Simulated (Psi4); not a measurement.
**MoH2O4 (molybdic acid): HF/STO-3G**

What is the vertical singlet–triplet gap of MoH2O4 (molybdic acid) at HF/STO-3G? 

The calculation is run with Psi4 1.11.

## (1) The molecule

MoH2O4 has 7 atoms, charge 0, and is taken as a singlet. As SMILES, `[O]=[Mo](=[O])([OH])[OH]`. Geometry: relaxed at PBE0-D4/def2-TZVP. This is one conformer, not always the lowest.

Bond lengths: O1–Mo2 1.675 Å, Mo2–O3 1.675 Å, Mo2–O4 1.869 Å, Mo2–O5 1.869 Å, O4–H6 0.961 Å, O5–H7 0.961 Å. Angles: O1–Mo2–O3 109.2°, O1–Mo2–O4 108.8°, O1–Mo2–O5 110.0°, O3–Mo2–O4 110.0°, O3–Mo2–O5 108.8°, O4–Mo2–O5 110.1°, Mo2–O4–H6 123.2°, Mo2–O5–H7 123.3°.

## (2) Energy and gradient at HF/STO-3G

job.inp

```
memory 2200 mb

molecule m {
  O      0.052590    -1.899690    -0.237080
  Mo     0.095070    -0.287340     0.216430
  O      0.633380    -0.173900     1.799000
  O     -1.628350     0.423020     0.074620
  O      1.271080     0.657000    -0.888140
  H     -2.030050     0.970480     0.754330
  H      1.606280     0.310450    -1.719170
  symmetry c1
}

set {
  basis         STO-3G
  puream        true
  e_convergence 1e-09
  d_convergence 1e-08
  scf_type      pk
}

gradient("scf")
```

Command:

```bash
$ psi4 -n 1 job.inp job.out
```

job.out:

```text
[...]
  Running in c1 symmetry.
[...]
  Nuclear repulsion =  506.564248106030448
[...]
  Multiplicity = 1
[...]
  Nalpha       = 38
  Nbeta        = 38
[...]
    Number of basis functions: 49
[...]
   @RHF iter   1: -4232.23205428701021   -3.22003e+00   1.57139e-02 ADIIS/DIIS
[...]
   @RHF iter  16: -4232.63438749634497   -8.18545e-12   6.34120e-09 DIIS
[...]
    Orbital Energies [Eh]
    ---------------------
    Doubly Occupied:
       1A   -713.843576     2A   -100.925879     3A    -94.221161
       4A    -94.221100     5A    -94.220230     6A    -20.235223
       7A    -20.235144     8A    -20.228461     9A    -20.228441
      10A    -18.132275    11A    -15.381821    12A    -15.380762
      13A    -15.379222    14A     -8.971958    15A     -8.968757
      16A     -8.966998    17A     -8.966322    18A     -8.966008
      19A     -2.865702    20A     -1.950951    21A     -1.933992
      22A     -1.917246    23A     -1.230026    24A     -1.223961
      25A     -1.146362    26A     -1.136353    27A     -0.590711
      28A     -0.584990    29A     -0.489412    30A     -0.481882
      31A     -0.457927    32A     -0.436866    33A     -0.418038
      34A     -0.378048    35A     -0.358640    36A     -0.341154
[...]
  @RHF Final Energy: -4232.63438749634497
   => Energetics <=
    Nuclear Repulsion Energy =            506.5642481060304476
    One-Electron Energy =               -6866.2345993803037345
    Two-Electron Energy =                2127.0359637779288278
    Total Energy =                      -4232.6343874963440612
[...]
 Multipole Moments:
 ------------------------------------------------------------------------------------
     Multipole            Electronic (a.u.)      Nuclear  (a.u.)        Total (a.u.)
 ------------------------------------------------------------------------------------
 L = 1.  Multiply by 2.5417464519 to convert [e a0] to [Debye]
 Dipole X            :          0.5300965           -0.6748181           -0.1447217
 Dipole Y            :         -1.6020373            2.0395834            0.4375461
 Dipole Z            :          1.2066307           -1.5362460           -0.3296152
 Magnitude           :                                                    0.5666014
[...]
  -Total Gradient:
     Atom            X                  Y                   Z
    ------   -----------------  -----------------  -----------------
       1       -0.001171617403    -0.082269482583    -0.029773081775
       2       -0.013393886140     0.040495329547    -0.030513976580
       3        0.024630753126     0.011355492809     0.083199369801
       4       -0.040372995407     0.030949510573     0.025397870499
       5        0.030438806130    -0.000924978794    -0.048024250541
       6        0.005543243732    -0.014452026807    -0.022057431835
       7       -0.005674304034     0.014846155249     0.021771500449
[...]
```

Wall time 2.6 s (1 thread of Intel Xeon 6975P-C (Granite Rapids), shared host); peak memory 0.19 GiB.

## (3) The triplet: the energy at UHF/STO-3G

job.in

```
memory 2.2 GB

molecule system {
  0 3
  O      0.09938070    -3.58989382    -0.44801627
  Mo     0.17965626    -0.54299390     0.40899343
  O      1.19691473    -0.32862337     3.39961730
  O     -3.07713554     0.79939195     0.14101136
  O      2.40199308     1.24155006    -1.67834136
  H     -3.83623852     1.83394141     1.42547711
  H      3.03542928     0.58666548    -3.24876046
  units bohr
  symmetry c1
}

set globals {
  basis STO-3G
  reference uhf
  puream true
  e_convergence 1e-09
  d_convergence 1e-08
  scf_type pk
  maxiter 100
}

energy_value, wavefunction = energy("scf", return_wfn=True)
oeprop(wavefunction, "QUADRUPOLE", "WIBERG_LOWDIN_INDICES", "MAYER_INDICES")
print_variables()
```

Command:

```bash
$ psi4 -i job.in -o job.out -n 1
```

job.out:

```text
[...]
  Running in c1 symmetry.
[...]
  Nuclear repulsion =  506.564248253615347
[...]
  Multiplicity = 3
[...]
  Nalpha       = 39
  Nbeta        = 37
[...]
    Number of basis functions: 49
[...]
   @UHF iter   1: -4232.22638429817107   -3.21436e+00   1.06688e-02 DIIS/ADIIS
[...]
   @UHF iter  34: -4232.57637065385188   -5.45697e-12   6.50481e-09 DIIS
[...]
   @S^2 Observed:                2.345869885E+00
[...]
    Orbital Energies [Eh]
    ---------------------
    Alpha Occupied:
       1A   -713.748711     2A   -100.829849     3A    -94.125595
       4A    -94.124665     5A    -94.124248     6A    -20.283674
       7A    -20.283588     8A    -20.191648     9A    -20.191628
      10A    -18.039644    11A    -15.290513    12A    -15.289201
      13A    -15.284569    14A     -8.888653    15A     -8.877619
      16A     -8.873687    17A     -8.873046    18A     -8.869652
      19A     -2.801687    20A     -1.908074    21A     -1.874108
      22A     -1.851523    23A     -1.241864    24A     -1.227437
      25A     -1.196139    26A     -1.193311    27A     -0.588674
      28A     -0.565217    29A     -0.558795    30A     -0.513299
      31A     -0.508337    32A     -0.489655    33A     -0.477320
      34A     -0.451313    35A     -0.382307    36A     -0.380304
[...]
  @UHF Final Energy: -4232.57637065385188
   => Energetics <=
    Nuclear Repulsion Energy =            506.5642482536153466
    One-Electron Energy =               -6869.4163306483242195
    Two-Electron Energy =                2130.2757117408568774
    Total Energy =                      -4232.5763706538527913
  UHF NO Occupations:
  HONO-2 :   37  A 1.8240093
  HONO-1 :   38  A 1.0000000
[...]
 Multipole Moments:
 ------------------------------------------------------------------------------------
     Multipole            Electronic (a.u.)      Nuclear  (a.u.)        Total (a.u.)
 ------------------------------------------------------------------------------------
 L = 1.  Multiply by 2.5417464519 to convert [e a0] to [Debye]
 Dipole X            :          0.6783996           -0.6748181            0.0035815
 Dipole Y            :         -2.0503299            2.0395834           -0.0107465
 Dipole Z            :          1.5443080           -1.5362460            0.0080620
 Magnitude           :                                                    0.0139036
 L = 2.  Multiply by 1.3450342976 to convert [e a0^2] to [Debye ang]
 Quadrupole XX       :       -188.0681038          156.9331882          -31.1349156
 Quadrupole XY       :          3.8051658           -5.7347721           -1.9296063
[...]
```

Wall time 1.9 s (1 thread of Intel Xeon 6975P-C (Granite Rapids), shared host); peak memory 0.19 GiB.

## (4) Outcome

At HF/STO-3G:

```
                                        quantity           value
                           singlet: total energy  -4232.63439 Eh
                          singlet: dipole moment          1.44 D
                            singlet: HOMO energy        -8.94 eV
                            singlet: LUMO energy         5.67 eV
                          singlet: HOMO–LUMO gap        14.61 eV
               singlet: largest force on an atom      4.500 eV/Å
                           triplet: total energy  -4232.57637 Eh
                          triplet: dipole moment          0.04 D
     triplet: HOMO energy (highest over α and β)        -4.92 eV
      triplet: LUMO energy (lowest over α and β)         5.75 eV
                                   triplet: ⟨S²⟩           2.346
vertical energy of the triplet above the singlet        1.579 eV
```

What this shows: At this shape the triplet lies 1.58 eV (152 kJ/mol) above the singlet. The largest force (singlet) is 4.50 eV/Å: the shape isn't a stationary point for this species at this level. In a minimal basis such a difference can be off by several eV, whatever the method. Relativity is left out (singlet) although the molecule holds a heavy atom. ⟨S²⟩ (triplet) is 2.35 where a pure triplet has 2.00: the reference is spin-contaminated. Relativity is left out (triplet) although the molecule holds a heavy atom.
